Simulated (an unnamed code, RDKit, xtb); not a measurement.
# Isomers of C4H4F2OS, a sample narrowed down

A sample of isomers of C4H4F2OS is drawn. Aim: find which of them has the lowest free energy at 298.15 K, then its properties. The sample is small against all isomers, and the most stable one of this formula need not be in it.

The funnel: GFN2-xTB relaxations, single points with a density functional, relaxations at PBE0-D3(BJ)/def2-SVP, harmonic vibrations (at GFN2-xTB), and a last energy at a higher level. All values are calculated.

## 1. Drawing up candidates

Isomers were taken from a list of plausible structures; this is a sample, not all of them. That gives 5 candidates.

| label | SMILES | spin |
| --- | --- | --- |
| c042 | O=C/C(F)=C\SCF | singlet |
| c206 | C=C(C=O)SC(F)F | singlet |
| c315 | C#CC(F)(F)[S@](C)=O | singlet |
| c890 | O=[S@@]1C(F)=CC[C@H]1F | singlet |
| c996 | O=C1CSCC1(F)F | singlet |

Candidates are built by distance geometry, with a force field where one applies, in up to four conformers (letters a to d).

## 2. First filter: tight binding

All 13 starts are relaxed the same way. One of them, c206d (taken from a list of plausible isomers, embedded by distance geometry and MMFF94), in full:

The input, start.xyz:

```xyz
12
c206d
C     -1.743768    -1.432480     0.087801
C     -1.087050    -1.328733     1.281270
C     -1.746452    -0.761234     2.451646
C      1.414253    -0.291081     1.305031
F      0.775962     0.690578     1.979908
F      1.488357     0.109269    -0.003314
O     -1.247598    -0.710739     3.598944
S      0.570759    -1.832350     1.414235
H     -2.757154    -1.068240    -0.023241
H     -1.253622    -1.848939    -0.812874
H     -2.757033    -0.363457     2.264482
H      2.471559    -0.391294     1.710070
```

Launch:

```sh
$ xtb start.xyz --gfn 2 --opt
```

What it wrote (excerpt; [...] marks lines left out):

```text
* xtb version 6.7.1
[...]
          :  # basis functions                  42          :
[...]
          :  # electrons                        46          :
[...]
          :  Hamiltonian                  GFN2-xTB          :
[...]
          :  net charge                          0          :
          :  unpaired electrons                  0          :
[...]
   *** convergence criteria satisfied after 12 iterations ***
[...]
   *** GEOMETRY OPTIMIZATION CONVERGED AFTER 64 ITERATIONS ***
[...]
   *** convergence criteria satisfied after 3 iterations ***
[...]
         ::                     SUMMARY                     ::
         :::::::::::::::::::::::::::::::::::::::::::::::::::::
         :: total energy             -27.311349110416 Eh    ::
         :: gradient norm              0.000820094648 Eh/a0 ::
         :: HOMO-LUMO gap              2.498656137358 eV    ::
         ::.................................................::
         :: SCC energy               -27.524220146033 Eh    ::
         :: -> isotropic ES            0.046246570947 Eh    ::
         :: -> anisotropic ES          0.003451535085 Eh    ::
         :: -> anisotropic XC         -0.002726620762 Eh    ::
         :: -> dispersion             -0.008940361420 Eh    ::
         :: repulsion energy           0.212871035618 Eh    ::
         :: add. restraining           0.000000000000 Eh    ::
         :: total charge              -0.000000000000 e     ::
         :::::::::::::::::::::::::::::::::::::::::::::::::::::
[...]
        23        2.0000           -0.4077145             -11.0945 (HOMO)
        24                         -0.3158905              -8.5958 (LUMO)
[...]
     #   Z          covCN         q      C6AA      α(0)
     1   6          2.864    -0.080    29.985     8.976
     2   6          2.933     0.031    27.307     8.570
     3   6          2.856     0.210    23.555     7.955
     4   6          3.460     0.324    17.563     6.314
     5   9          0.801    -0.204    11.275     3.966
     6   9          0.801    -0.204    11.276     3.967
     7   8          0.858    -0.294    19.677     5.947
     8  16          2.089    -0.057   143.430    20.157
     9   1          0.926     0.069     2.100     2.266
    10   1          0.926     0.087     1.910     2.161
    11   1          0.922     0.035     2.520     2.483
    12   1          0.924     0.083     1.947     2.182
[...]
     #   Z sym  total        # sym  WBO       # sym  WBO       # sym  WBO
 ---------------------------------------------------------------------------
     1   6      3.984 --     2      1.804    10      0.969     9      0.962
                             8      0.122
     2   6      3.965 --     1      1.804     3      1.046     8      1.031
     3   6      3.927 --     7      1.896     2      1.046    11      0.926
     4   6      3.857 --     5      0.967     6      0.967     8      0.960
                            12      0.945
     5   9      1.078 --     4      0.967
     6   9      1.078 --     4      0.967
     7   8      2.131 --     3      1.896
     8  16      2.296 --     2      1.031     4      0.960     1      0.122
     9   1      0.995 --     1      0.962
    10   1      0.992 --     1      0.969
    11   1      0.999 --     3      0.926
[...]
molecular dipole:
                 x           y           z       tot (Debye)
 q only:       -0.058       0.097      -0.536
   full:       -0.137       0.152      -0.847       2.214
molecular quadrupole (traceless):
[...]
          | TOTAL ENERGY              -27.311349110416 Eh   |
          | GRADIENT NORM               0.000820094648 Eh/α |
          | HOMO-LUMO GAP               2.498656137358 eV   |
           -------------------------------------------------
[...]
```

## 3. What the search left

13 of the 13 relaxations converged. 13 distinct structures remain:

| label | start | SMILES after | spin | energy (kcal/mol) |
| --- | --- | --- | --- | --- |
| c996a | drawn | O=C1CSCC1(F)F | singlet | 0.0 |
| c890a | drawn | O=[S@@]1C(F)=CC[C@H]1F | singlet | 19.3 |
| c042c | drawn | O=C/C(F)=C\SCF | singlet | 23.0 |
| c042d | drawn | O=C/C(F)=C\SCF | singlet | 25.2 |
| c042b | drawn | O=C/C(F)=C\SCF | singlet | 26.8 |
| c042a | drawn | O=C/C(F)=C\SCF | singlet | 29.3 |
| c206d | drawn | C=C(C=O)SC(F)F | singlet | 29.9 |
| c206b | drawn | C=C(C=O)SC(F)F | singlet | 30.4 |
| c206a | drawn | C=C(C=O)SC(F)F | singlet | 30.6 |
| c206c | drawn | C=C(C=O)SC(F)F | singlet | 32.0 |
| c315b | drawn | C#CC(F)(F)[S@](C)=O | singlet | 55.0 |
| c315a | drawn | C#CC(F)(F)[S@](C)=O | singlet | 55.4 |
| c315c | drawn | C#CC(F)(F)[S@](C)=O | singlet | 56.8 |

## 4. Second filter: single points

A choice of the minima (the low ones first, few conformers of a pattern, up to a cap) and the lowest that fell apart get a single point at r2SCAN-D4/def2-SVP on the tight-binding geometry, and one at HF/STO-3G for comparison. The lowest singlets are also tried as triplets at the same geometry (label ending in t). The first, c996a:

The input, input.yaml:

```yaml
crystal:
  periodic: [false, false, false]
  atoms:
    - {symbol: C, position_ang: [-1.110272, 1.843899, 1.487301]}
    - {symbol: C, position_ang: [-0.022984, 2.871514, 1.364462]}
    - {symbol: C, position_ang: [0.859648, 0.373598, 1.066389]}
    - {symbol: C, position_ang: [-0.497994, 0.435026, 1.732877]}
    - {symbol: F, position_ang: [-0.396178, 0.239950, 3.078071]}
    - {symbol: F, position_ang: [-1.323769, -0.536497, 1.278134]}
    - {symbol: O, position_ang: [-2.280855, 2.052231, 1.397070]}
    - {symbol: S, position_ang: [1.590479, 2.034223, 1.260895]}
    - {symbol: H, position_ang: [-0.029662, 3.519624, 2.242856]}
    - {symbol: H, position_ang: [-0.187237, 3.490060, 0.480285]}
    - {symbol: H, position_ang: [0.740904, 0.138088, 0.008581]}
    - {symbol: H, position_ang: [1.511633, -0.353697, 1.545728]}
basis:
  gaussian: {orbitals: def2-SVP}
hamiltonian: {xc: {name: r2SCAN}, dispersion: d4}
scf: {lower_state_search: "off"}
```

Launch:

```sh
$ dft run input.yaml --threads 4 --pin off --max-ram 7830MiB --events-out events.jsonl --progress --plain --runs-dir runs
```

What it wrote (excerpt; [...] marks lines left out):

```text
Warning: RAYON_NUM_THREADS=4 ignored (pool sized by the plan → 4); use --threads N
Functional definition: r2SCAN
  name "r2SCAN"
[...]
1508 factors; their error is unknown
[...]
mean field -22510.13866270 eV, -827.2323379343 hartree, gradient 5.3e-6 eV, S^2 0.000000; 0 other end points of the search recorded, 0 dependent functions left out
reference -22510.13866993 eV, -827.2323381999 hartree; 35, 35 occupied and 101, 101 virtual orbitals, 1508 factors
Total energy: -22510.22226708 eV, -827.2354103384 hartree
Checks for a lower state left out: stability, starts, cluster_reference, orbital_swaps, neighbouring_geometries, increment
```

Wall time 2.2 s (4 threads of Arm Neoverse V1, shared host); peak memory 0.19 GiB.

Relative energies in kcal/mol, each column from its lowest structure that stays in one piece:

| label | SMILES | spin | GFN2-xTB | HF/STO-3G | r2SCAN-D4/def2-SVP |
| --- | --- | --- | --- | --- | --- |
| c996a | O=C1CSCC1(F)F | singlet | 0.0 | 0.0 | 0.0 |
| c206d | C=C(C=O)SC(F)F | singlet | 29.9 | 46.5 | 21.0 |
| c042c | O=C/C(F)=C\SCF | singlet | 23.0 | 56.5 | 29.4 |
| c042d | O=C/C(F)=C\SCF | singlet | 25.2 | 60.7 | 33.3 |
| c890a | O=[S@@]1C(F)=CC[C@H]1F | singlet | 19.3 | 130.8 | 56.8 |
| c996at | O=C1CSCC1(F)F | triplet | – | – | 75.2 |
| c042ct | O=C/C(F)=C\SCF | triplet | – | – | 88.3 |
| c206dt | C=C(C=O)SC(F)F | triplet | – | – | 88.6 |

Measured from c996a, GFN2-xTB misplaces c890a by 37 kcal/mol against r2SCAN-D4/def2-SVP, so minima dropped on its energies alone could hide the lowest isomer.

## 5. Relaxing the best candidates

3 candidates are relaxed at PBE0-D3(BJ)/def2-SVP (chosen among the lowest in one piece). The first, c996a:

Edit input.yaml of step 4 so:

```diff
@@ -1 +1,3 @@
+basis:
+  gaussian: {orbitals: def2-SVP}
 crystal:
@@ -15,5 +17,4 @@
     - {symbol: H, position_ang: [1.511633, -0.353697, 1.545728]}
-basis:
-  gaussian: {orbitals: def2-SVP}
-hamiltonian: {xc: {name: r2SCAN}, dispersion: d4}
+hamiltonian: {xc: pbe0, dispersion: d3bj}
 scf: {lower_state_search: "off"}
+relax: {f_tol: 0.006}
```

Launch:

```sh
$ dft run input.yaml --threads 4 --pin off --max-ram 7830MiB --events-out events.jsonl --progress --plain --runs-dir runs
```

What it wrote:

```text
Warning: RAYON_NUM_THREADS=4 ignored (pool sized by the plan → 4); use --threads N
The last accepted step is kept in runs//last_step.txt (removed where the run ends without a failure and the disk answers)
Functional definition: PBE0
  name "PBE0"
  parameter a = 0.25
  parameter kappa = 0.804
  parameter beta = 0.06672455060314922
  exchange = (1 - a)*pbe_x(kappa = kappa, mu = beta*pi^2/3) + a*exact_x
  correlation = pbe_c(beta = beta)
these checks for a lower state are left out or cut short: stability, starts, cluster_reference, orbital_swaps, neighbouring_geometries, increment
1479 factors; integrals over basis functions are off by at most 4.3e-4 eV
mean field evaluation 1: about -22495.0501 eV, gradient 5.3e1 eV
mean field evaluation 2: about -22489.1017 eV, gradient 7.8e1 eV
mean field evaluation 4: about -22500.6129 eV, gradient 4.2e0 eV
mean field evaluation 8: about -22500.7069 eV, gradient 1.2e-1 eV
mean field evaluation 16: about -22500.7069 eV, gradient 1.9e-5 eV
mean field -22500.70691185 eV, -826.8857274837 hartree, gradient 2.9e-6 eV, S^2 0.000000; 0 other end points of the search recorded, 0 dependent functions left out
the calculation of the forces begins
reference -22500.70693242 eV, -826.8857282394 hartree; 35, 35 occupied and 101, 101 virtual orbitals, 1479 factors
relax step   1: F+E_penalty+E_count = -22500.98910174 eV  Δ(F+E_penalty+E_count) = +0.000e0 eV  max|allowed force component| = 8.342e-1 eV/Å  Δτ_max = 0.0000 Å  (16 SCF iters, accepted)
these checks for a lower state are left out or cut short: stability, starts, cluster_reference, orbital_swaps, neighbouring_geometries, increment
1479 factors; integrals over basis functions are off by at most 4.4e-4 eV
mean field -22500.74018887 eV, -826.8869503916 hartree, gradient 1.2e-6 eV, S^2 0.000000; 0 other end points of the search recorded, 0 dependent functions left out
the calculation of the forces begins
reference -22500.74020953 eV, -826.8869511508 hartree; 35, 35 occupied and 101, 101 virtual orbitals, 1479 factors
relax step   2: F+E_penalty+E_count = -22501.02251501 eV  Δ(F+E_penalty+E_count) = -3.341e-2 eV  max|allowed force component| = 2.241e-1 eV/Å  Δτ_max = 0.0331 Å  (22 SCF iters, accepted)
these checks for a lower state are left out or cut short: stability, starts, cluster_reference, orbital_swaps, neighbouring_geometries, increment
1479 factors; integrals over basis functions are off by at most 4.4e-4 eV
mean field evaluation 32: about -22500.7449 eV, gradient 2.7e-6 eV
mean field -22500.74488045 eV, -826.8871228040 hartree, gradient 2.7e-6 eV, S^2 0.000000; 0 other end points of the search recorded, 0 dependent functions left out
the calculation of the forces begins
reference -22500.74490116 eV, -826.8871235649 hartree; 35, 35 occupied and 101, 101 virtual orbitals, 1479 factors
relax step   3: F+E_penalty+E_count = -22501.02745826 eV  Δ(F+E_penalty+E_count) = -4.943e-3 eV  max|allowed force component| = 1.111e-1 eV/Å  Δτ_max = 0.0227 Å  (21 SCF iters, accepted)
[... from here on, the SCF cycles and remarks between the steps are left out ...]
relax step   4: F+E_penalty+E_count = -22501.02848632 eV  Δ(F+E_penalty+E_count) = -1.028e-3 eV  max|allowed force component| = 5.660e-2 eV/Å  Δτ_max = 0.0123 Å  (21 SCF iters, accepted)
relax step   5: F+E_penalty+E_count = -22501.02900373 eV  Δ(F+E_penalty+E_count) = -5.174e-4 eV  max|allowed force component| = 3.551e-2 eV/Å  Δτ_max = 0.0089 Å  (22 SCF iters, accepted)
relax step   6: F+E_penalty+E_count = -22501.02933255 eV  Δ(F+E_penalty+E_count) = -3.288e-4 eV  max|allowed force component| = 1.417e-2 eV/Å  Δτ_max = 0.0157 Å  (21 SCF iters, accepted)
relax step   7: F+E_penalty+E_count = -22501.02954592 eV  Δ(F+E_penalty+E_count) = -2.134e-4 eV  max|allowed force component| = 1.294e-2 eV/Å  Δτ_max = 0.0139 Å  (22 SCF iters, accepted)
relax step   8: F+E_penalty+E_count = -22501.02986386 eV  Δ(F+E_penalty+E_count) = -3.179e-4 eV  max|allowed force component| = 1.254e-1 eV/Å  Δτ_max = 0.0857 Å  (20 SCF iters, accepted)
relax step   9: F+E_penalty+E_count = -22501.03022809 eV  Δ(F+E_penalty+E_count) = -3.642e-4 eV  max|allowed force component| = 2.809e-2 eV/Å  Δτ_max = 0.0167 Å  (21 SCF iters, accepted)
relax step  10: F+E_penalty+E_count = -22501.03035247 eV  Δ(F+E_penalty+E_count) = -1.244e-4 eV  max|allowed force component| = 1.011e-2 eV/Å  Δτ_max = 0.0143 Å  (22 SCF iters, accepted)
relax step  11: F+E_penalty+E_count = -22501.03028633 eV  Δ(F+E_penalty+E_count) = +6.614e-5 eV  max|allowed force component| = 6.213e-2 eV/Å  Δτ_max = 0.0215 Å  (21 SCF iters, rejected (line search))
relax step  12: F+E_penalty+E_count = -22501.03039353 eV  Δ(F+E_penalty+E_count) = -4.106e-5 eV  max|allowed force component| = 5.845e-3 eV/Å  Δτ_max = 0.0105 Å  (22 SCF iters, accepted)
these checks for a lower state are left out or cut short: stability, starts, cluster_reference, orbital_swaps, neighbouring_geometries, increment
1479 factors; integrals over basis functions are off by at most 4.3e-4 eV
mean field -22500.74727450 eV, -826.8872107835 hartree, gradient 2.8e-6 eV, S^2 0.000000; 0 other end points of the search recorded, 0 dependent functions left out
the calculation of the forces begins
reference -22500.74729517 eV, -826.8872115433 hartree; 35, 35 occupied and 101, 101 virtual orbitals, 1479 factors
relax step  13: F+E_penalty+E_count = -22501.03040342 eV  Δ(F+E_penalty+E_count) = -9.892e-6 eV  max|allowed force component| = 4.432e-3 eV/Å  Δτ_max = 0.0102 Å  (22 SCF iters, accepted)
Total energy: -22501.03042410 eV, -826.8976163394 hartree
Atom 0 at    -1.098468     1.822950     1.430029 Å, force    -0.000607    -0.001599    -0.001334 eV/Å
Atom 1 at    -0.012341     2.876969     1.393591 Å, force    -0.001339     0.003119     0.000777 eV/Å
Atom 2 at     0.844497     0.367848     1.047342 Å, force     0.002973    -0.002427     0.001615 eV/Å
Atom 3 at    -0.492094     0.437226     1.743388 Å, force    -0.000639     0.002897    -0.004254 eV/Å
Atom 4 at    -0.333740     0.372077     3.088833 Å, force     0.000395    -0.000238     0.002565 eV/Å
Atom 5 at    -1.320697    -0.545700     1.372735 Å, force     0.001793    -0.000389     0.000555 eV/Å
Atom 6 at    -2.261891     2.005085     1.227828 Å, force     0.002812     0.001478     0.000999 eV/Å
Atom 7 at     1.592863     2.024144     1.236551 Å, force    -0.004432    -0.002252    -0.000113 eV/Å
Atom 8 at    -0.042008     3.453992     2.331986 Å, force    -0.000584    -0.000252    -0.000877 eV/Å
Atom 9 at    -0.206450     3.568633     0.560554 Å, force     0.000549    -0.000273     0.000768 eV/Å
Atom 10 at     0.691196     0.106691    -0.010822 Å, force    -0.000693     0.000283     0.000236 eV/Å
Atom 11 at     1.492845    -0.381897     1.520633 Å, force    -0.000229    -0.000347    -0.000937 eV/Å
Dipole moment:     0.377146     0.118167    -0.157678 e Å
Checks for a lower state left out: stability, starts, cluster_reference, orbital_swaps, neighbouring_geometries, increment
```

It took 32 s on 4 threads of Arm Neoverse V1, shared host; peak memory 0.36 GiB.

Energy change by step (eV): 0.0000, -0.0334, -0.0384, -0.0394, -0.0399, -0.0402, -0.0404, -0.0408, -0.0411, -0.0413, -0.0412, -0.0413, -0.0413.

After the run. Bond lengths: C1–C2 1.514 Å, C1–C4 1.545 Å, C3–C4 1.509 Å, C4–F5 1.356 Å, C4–F6 1.338 Å, C1–O7 1.195 Å, C2–S8 1.824 Å, C3–S8 1.827 Å, C2–H9 1.102 Å, C2–H10 1.100 Å, C3–H11 1.101 Å, C3–H12 1.098 Å. Some angles: C1–C2–S8 107.9°, C2–C1–C4 110.4°, C2–C1–O7 126.0°, C4–C1–O7 123.6°, C1–C4–C3 107.2°, C1–C4–F5 106.9°, C1–C4–F6 111.1°, C3–C4–F5 110.6°, C3–C4–F6 112.8°, F5–C4–F6 108.2°.

## 6. Ranking at PBE0-D3(BJ)/def2-SVP

| label | spin | r2SCAN-D4/def2-SVP (kcal/mol) | PBE0-D3(BJ)/def2-SVP, relaxed (kcal/mol) | time |
| --- | --- | --- | --- | --- |
| c996a | singlet | 0.0 | 0.0 | 32 s |
| c206d | singlet | 21.0 | 23.9 | 17 s |
| c042c | singlet | 29.4 | 29.0 | 23 s |

c996a: Bond lengths: C1–C2 1.514 Å, C1–C4 1.545 Å, C3–C4 1.509 Å, C4–F5 1.356 Å, C4–F6 1.338 Å, C1–O7 1.195 Å, C2–S8 1.824 Å, C3–S8 1.827 Å, C2–H9 1.102 Å, C2–H10 1.100 Å, C3–H11 1.101 Å, C3–H12 1.098 Å. Some angles: C1–C2–S8 107.9°, C2–C1–C4 110.4°, C2–C1–O7 126.0°, C4–C1–O7 123.6°, C1–C4–C3 107.2°, C1–C4–F5 106.9°, C1–C4–F6 111.1°, C3–C4–F5 110.6°, C3–C4–F6 112.8°, F5–C4–F6 108.2°.

c206d: Bond lengths: C1–C2 1.342 Å, C2–C3 1.483 Å, C4–F5 1.345 Å, C4–F6 1.345 Å, C3–O7 1.202 Å, C2–S8 1.765 Å, C4–S8 1.805 Å, C1–H9 1.094 Å, C1–H10 1.089 Å, C3–H11 1.119 Å, C4–H12 1.104 Å. Some angles: C1–C2–C3 119.3°, C1–C2–S8 129.6°, C3–C2–S8 111.1°, C2–C3–O7 124.0°, F5–C4–F6 107.1°, F5–C4–S8 112.7°, F6–C4–S8 112.7°, C2–S8–C4 102.0°, C2–C1–H9 118.3°, C2–C1–H10 123.9°.

c042c: Bond lengths: C1–C2 1.460 Å, C2–C3 1.348 Å, C2–F5 1.336 Å, C4–F6 1.360 Å, C1–O7 1.211 Å, C3–S8 1.734 Å, C4–S8 1.809 Å, C1–H9 1.117 Å, C3–H10 1.094 Å, C4–H11 1.102 Å, C4–H12 1.102 Å. Some angles: C1–C2–C3 124.0°, C1–C2–F5 115.6°, C3–C2–F5 120.3°, C2–C1–O7 122.2°, C2–C3–S8 124.6°, F6–C4–S8 112.8°, C3–S8–C4 97.6°, C2–C1–H9 115.0°, O7–C1–H9 122.8°, C2–C3–H10 118.3°.

## 7. Are they minima? Harmonic frequencies

The lowest few in one piece go on as finalists. In this search the thermal terms come from GFN2-xTB at its own nearest minimum. The first, c996a:

The input, start.xyz:

```xyz
12
c996a
C     -1.098468     1.822950     1.430029
C     -0.012341     2.876969     1.393591
C      0.844497     0.367848     1.047342
C     -0.492094     0.437226     1.743388
F     -0.333740     0.372077     3.088833
F     -1.320697    -0.545700     1.372735
O     -2.261891     2.005085     1.227828
S      1.592863     2.024144     1.236551
H     -0.042008     3.453992     2.331986
H     -0.206450     3.568633     0.560554
H      0.691196     0.106691    -0.010822
H      1.492845    -0.381897     1.520633
```

Launch:

```sh
$ xtb start.xyz --gfn 2 --ohess tight
```

What it wrote (excerpt; [...] marks lines left out):

```text
* xtb version 6.7.1
[...]
          :  # basis functions                  42          :
[...]
          :  # electrons                        46          :
[...]
          :  Hamiltonian                  GFN2-xTB          :
[...]
          :  net charge                          0          :
          :  unpaired electrons                  0          :
[...]
   *** convergence criteria satisfied after 11 iterations ***
[...]
   *** GEOMETRY OPTIMIZATION CONVERGED AFTER 9 ITERATIONS ***
[...]
   *** convergence criteria satisfied after 3 iterations ***
[...]
         ::                     SUMMARY                     ::
         :::::::::::::::::::::::::::::::::::::::::::::::::::::
         :: total energy             -27.358947720471 Eh    ::
         :: gradient norm              0.000200172688 Eh/a0 ::
         :: HOMO-LUMO gap              2.185517736609 eV    ::
         ::.................................................::
         :: SCC energy               -27.542656776288 Eh    ::
         :: -> isotropic ES            0.048610260938 Eh    ::
         :: -> anisotropic ES          0.001895096354 Eh    ::
         :: -> anisotropic XC         -0.003508983320 Eh    ::
         :: -> dispersion             -0.009046979391 Eh    ::
         :: repulsion energy           0.183709055818 Eh    ::
         :: add. restraining           0.000000000000 Eh    ::
         :: total charge              -0.000000000000 e     ::
         :::::::::::::::::::::::::::::::::::::::::::::::::::::
[...]
        23        2.0000           -0.3965832             -10.7916 (HOMO)
        24                         -0.3162668              -8.6061 (LUMO)
[...]
molecular dipole:
                 x           y           z       tot (Debye)
 q only:        0.932       0.592      -0.435
   full:        0.747       0.478      -0.432       2.507
molecular quadrupole (traceless):
[...]
          | TOTAL ENERGY              -27.358947720472 Eh   |
          | TOTAL ENTHALPY            -27.275787567389 Eh   |
          | TOTAL FREE ENERGY         -27.317434448333 Eh   |
          | GRADIENT NORM               0.000200127027 Eh/α |
[...]
```

## 8. Zero-point energy and free-energy terms

As xtb prints them, at 298.15 K, with its own treatment of low modes:

| label | SMILES | spin | lowest mode (cm⁻¹) | zero-point (kcal/mol) | G − E (kcal/mol) |
| --- | --- | --- | --- | --- | --- |
| c996a | O=C1CSCC1(F)F | singlet | 30 | 46.7 | 26.0 |
| c206d | C=C(C=O)SC(F)F | singlet | 33 | 45.2 | 23.7 |
| c042c | O=C/C(F)=C\SCF | singlet | 61 | 45.7 | 24.3 |

(Part 1 of 2 ends here.)
